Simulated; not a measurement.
**PaN2 (fluorite): a single-point run**

Aim: a sound single-point run of PaN2 (fluorite). The structure is shown as the input types it.

Computed with an electronic-structure code (Kohn-Sham DFT, with the functional, basis and potentials that each input names (as first typed), unless a step's input says otherwise).

1 further run of the same task is left out (set aside as unsound or not needed).

### 1 The system as given

Symmetry: Fm-3m, No. 225, cubic system. Conventional cell: a = 5.373 Å, b = 5.373 Å, c = 5.373 Å, α = 90.00°, β = 90.00°, γ = 90.00°. Pa (site symmetry m-3m) has 8 N at 2.33 Å as nearest neighbours. N (site symmetry -43m) is surrounded by 4 Pa at 2.33 Å.

Coordinates:

```
Pa N
1.0
     0.00000    2.68633    2.68633
     2.68633    0.00000    2.68633
     2.68633    2.68633    0.00000
Pa N
1 2
Cartesian
  0.0000 0.0000 0.0000
  1.3432 1.3432 1.3432
  4.0295 4.0295 4.0295
```

### 2 Running it

input.yaml

```yaml
crystal:
  lattice:
    - [0.0, 2.6863308313, 2.6863308313]
    - [2.6863308313, 0.0, 2.6863308313]
    - [2.6863308313, 2.6863308313, 0.0]
  atoms:
    - { symbol: Pa, position: [0.0, 0.0, 0.0], spin: 1.0 }
    - { symbol: "N", position: [0.25, 0.25, 0.25] }
    - { symbol: "N", position: [0.75, 0.75, 0.75] }
basis:
  ecutwfc: 420
  ecutrho_ratio: 4
kpoints:
  mp_grid: { grid: [10, 10, 10] }
hamiltonian:
  xc: pbesol
  hubbard: { sites: [{ species: Pa, l: f, u_eff: 20.0 }] }
scf:
  occupations: { method: gaussian, width: 0.05 }
  max_iter: 60
output:
  forces: true
  stress: true
magnetization:
  spin_polarized: true
```

On the command line:

```bash
$ dft run input.yaml --threads 4 --pin off --max-ram 4096MiB --backend cpu --events-out ev --progress --plain --runs-dir out
```

The program printed, shortened:

```text
Warning: RAYON_NUM_THREADS=4 ignored (pool sized by the plan → 4); use --threads N
Pa: projections on atomic orbitals take those of the free atom [Xe 4f14 5d10] 5f2 6s2 6p6 6d1 7s2, of charge +0.00 (hamiltonian.pseudopotentials.projection_atoms); the dataset's partial waves leave at most 6.5e-5 of an orbital's norm unspanned inside its sphere
N: projections on atomic orbitals take those of the free atom [He] 2s2 2p3, of charge +0.00 (hamiltonian.pseudopotentials.projection_atoms); the dataset's partial waves leave at most 9.3e-9 of an orbital's norm unspanned inside its sphere
band count auto-derived: 21, from the close of a first SCF at 16 (N_el = 23.0; filled up to band 12; 16 by the electrons, moments and atoms)
[...]
Pseudopotentials: kind: paw
Pseudopotential: Pa, paw, valence charge 13, recommended cutoff 420 eV (normal), Pa.paw
Pseudopotential: N, paw, valence charge 5, recommended cutoff 420 eV (normal), N.paw
Functional definition: PBEsol
[...]
Crystal: 3 atoms, lattice volume = 38.771 Å³
Basis set: ecut = 420 eV, 749 PW (Γ), exchange–correlation on 54×54×54 points (8 copies of the dense FFT grid, shifted against one another)
Bands: 16, of which v1, the nominal top of the filled ones, is band 12 counted from 1 (11 counted from 0)
Symmetry: 48 space group operations
Space group: Fm-3m (ITA 225), of the structure as read, at distance tolerance 3.4e-5 Å
[...]
Starting moments: Σ|m| = 1 μB on 1 of 3 sites; this step starts from the density that it was given
[...]
spin=Collinear: Kerker preconditioning applied to the charge; magnetization (m = ρ↑ − ρ↓) channel mixes plain (no charge-response kernel on spin).
[...]
SCF iter   5: F=-14218.717824 eV  HF=-14218.717824 eV  |F-HF|=1.64e-11  |Δ(HF+E_count)|=   4.25e-9  Δρ=8.36e-7 (↑4.77e-7 ↓8.36e-7)  dr2=2.22e-10  dr2_m=9.19e-11  M=0.382 μB ∫|m|=0.398 μB  ethr=1.00e-12  ⟨swp⟩=1.2  Hψ=6157  notcnv=0
[...]
SCF converged after 18 iterations (13 of them on 16 bands)
Magnetization: 0.3819 μB (11.6910 up, 11.3090 down)
Absolute magnetization: 0.3982 μB (∫|ρ↑−ρ↓|, with the PAW one-centre terms)
Spin contamination: 0.0008 ħ² per cell (⟨S²⟩ above its minimum at these occupations)
Per-site moments (μB) at R_I (Å): [(0.01588280409559094, 0.9596526814360072), (0.17297288842140068, 0.9596526814360073), (0.17297288842140054, 0.9596526814360072)]
Free energy (F): -14218.717824 eV
[...]
E sigma→0 (E₀):  -14218.716520 eV
Entropy (-TS):   -0.002607 eV (-0.869 meV/atom)
Fermi energy:    16.102067 eV
[...]
--- Forces (eV/Å), atoms counted from 1 ---
  atom   1  Pa    -0.00000000     0.00000000    -0.00000000
  atom   2  N      0.00000000    -0.00000000     0.00000000
  atom   3  N      0.00000000     0.00000000     0.00000000
[...]
--- Stress (GPa, compression-positive) ---
       36.180311       0.000000       0.000000
       -0.000000      36.180311       0.000000
       -0.000000      -0.000000      36.180311
  P = ⅓ Tr σ = 36.1803 GPa (361.803 kbar)
--- Band table (eV; the first three rows and the last of 94) ---
[...]
Occupation matrices written to <dir>
```

Run time: 5.5 s. Hardware: 4 threads of Intel Xeon Platinum 8488C (Sapphire Rapids), shared host; peak memory 0.5 GiB.

### 3 Checking the result

The program finished normally, with warnings (filled band counts differ across k points). It gives a pressure of 36 GPa, which is large; a structure far from rest gives such values too, whatever the setting.

The suspect setting: hamiltonian.hubbard.sites is [{species: Pa, l: f, u_eff: 20.0}]. A U of this value distorts the shell's occupations and the levels near the Fermi energy.

The test: delete hamiltonian.hubbard.sites.

### 4 A check with that setting changed

Level of this run: DFT PBEsol, scalar-relativistic, plane waves, PAW.

Besides the cure, the input differs in starting moments or positions, scf.max_iter, output requests.

Edit input.yaml of step 2 so:

```diff
@@ -6,3 +6,3 @@
   atoms:
-    - { symbol: Pa, position: [0.0, 0.0, 0.0], spin: 1.0 }
+    - { symbol: Pa, position: [0.0, 0.0, 0.0], spin: 0.05 }
     - { symbol: "N", position: [0.25, 0.25, 0.25] }
@@ -16,6 +16,4 @@
   xc: pbesol
-  hubbard: { sites: [{ species: Pa, l: f, u_eff: 20.0 }] }
 scf:
   occupations: { method: gaussian, width: 0.05 }
-  max_iter: 60
 output:
@@ -23,2 +21,4 @@
   stress: true
+  eigenvalues: true
+  populations: true
 magnetization:
```

On the command line:

```bash
$ dft run input.yaml --threads 4 --pin off --max-ram 4096MiB --backend cpu --events-out ev --progress --plain --runs-dir out
```

From the output:

```text
[...]
Basis set: ecut = 420 eV, 749 PW (Γ), exchange–correlation on 54×54×54 points (8 copies of the dense FFT grid, shifted against one another)
[...]
Magnetic group: BNS 225.116 (UNI 1618), of the structure as read, at distance tolerance 3.4e-5 Å
k-points: 47 of 1000
[...]
SCF iter   1: F=—  HF=-14228.630278 eV  |F-HF|=—  |Δ(HF+E_count)|=         —  Δρ=6.96e-2 (↑6.96e-2 ↓4.37e-2)  dr2=2.13e0  dr2_m=7.99e-1  M=0.084 μB ∫|m|=0.084 μB  β_m=0.30  ethr=3.10e-3  ⟨swp⟩=6.0  Hψ=8884  notcnv=0
[...]
preconditioner: auto → Kerker (q_TF=auto, 2.501 Å⁻¹)  [metal: Δε(μ)=0.027 eV  Ē_g=12.715 eV  σ=0.050 eV  W_gap=0.28  n_scr=14 (ndim 8)  ℏωp=27.3 eV  f_vac=0.000  D(μ)=2.20/eV (n_scr^D=14)]
[...]
SCF iter   2: F=—  HF=-14228.191634 eV  |F-HF|=—  |Δ(HF+E_count)|=   4.39e-1  Δρ=4.75e-2 (↑4.75e-2 ↓3.11e-2)  dr2=8.63e-1  dr2_m=4.01e-1  M=0.068 μB ∫|m|=0.068 μB  β_m=0.59  ethr=3.10e-3  ⟨swp⟩=2.0  Hψ=3395  notcnv=0  defer=194
[...]
SCF iter  12: F=—  HF=-14227.911074 eV  |F-HF|=—  |Δ(HF+E_count)|=   4.19e-7  Δρ=1.44e-6 (↑1.44e-6 ↓1.23e-6)  dr2=1.43e-9  dr2_m=2.48e-11  M=0.000 μB ∫|m|=0.000 μB  β_m=1.00  ethr=3.13e-11  ⟨swp⟩=3.6  Hψ=4233  notcnv=0
SCF iter  13: F=-14227.911074 eV  HF=-14227.911074 eV  |F-HF|=7.82e-11  |Δ(HF+E_count)|=   3.70e-9  Δρ=2.14e-7 (↑1.98e-7 ↓2.14e-7)  dr2=4.21e-11  dr2_m=2.46e-13  M=0.000 μB ∫|m|=0.000 μB  ethr=6.23e-12  ⟨swp⟩=2.5  Hψ=6705  notcnv=0
[...]
SCF converged after 13 iterations
Magnetization: 0.0000 μB (11.5000 up, 11.5000 down)
[...]
Free energy (F): -14227.911074 eV
[...]
E sigma→0 (E₀):  -14227.909027 eV
[...]
Fermi energy:    14.539695 eV
[...]
  P = ⅓ Tr σ = 0.0001 GPa (0.001 kbar)
[...]
```

Wall time 3.1 s (4 threads of Intel Xeon Platinum 8488C (Sapphire Rapids), shared host); peak memory 0.51 GiB.

```tsv
run	ending	energy change	pressure (GPa)	gap (eV)	abs. moment (μB)	force (eV/Å)	cycles	time
first try	converged	+3.06 eV/atom (U changed: no physical gain or loss)	36.2	0.00	0.40	0.00	18	5.5 s
second try	converged	0	0.0	0.00	0.00	0.00	13	3.1 s
```

### 5 Summary of results

```
                           quantity                      value
                          first try   converged, 18 SCF cycles
                 fault in the input               unphysical U
                         second try   converged, 13 SCF cycles
energy (zero set by the potentials)             -14227.9111 eV
                           pressure                   0.00 GPa
                    gap on the mesh  none (metal on this mesh)
                      largest force                 0.000 eV/Å
```

Both runs converge, but their results differ; on mending, the pressure goes from 36.2 to 0.0 GPa, the absolute moment goes from 0.40 to 0.00 μB. Only the second answers the question as it was meant.
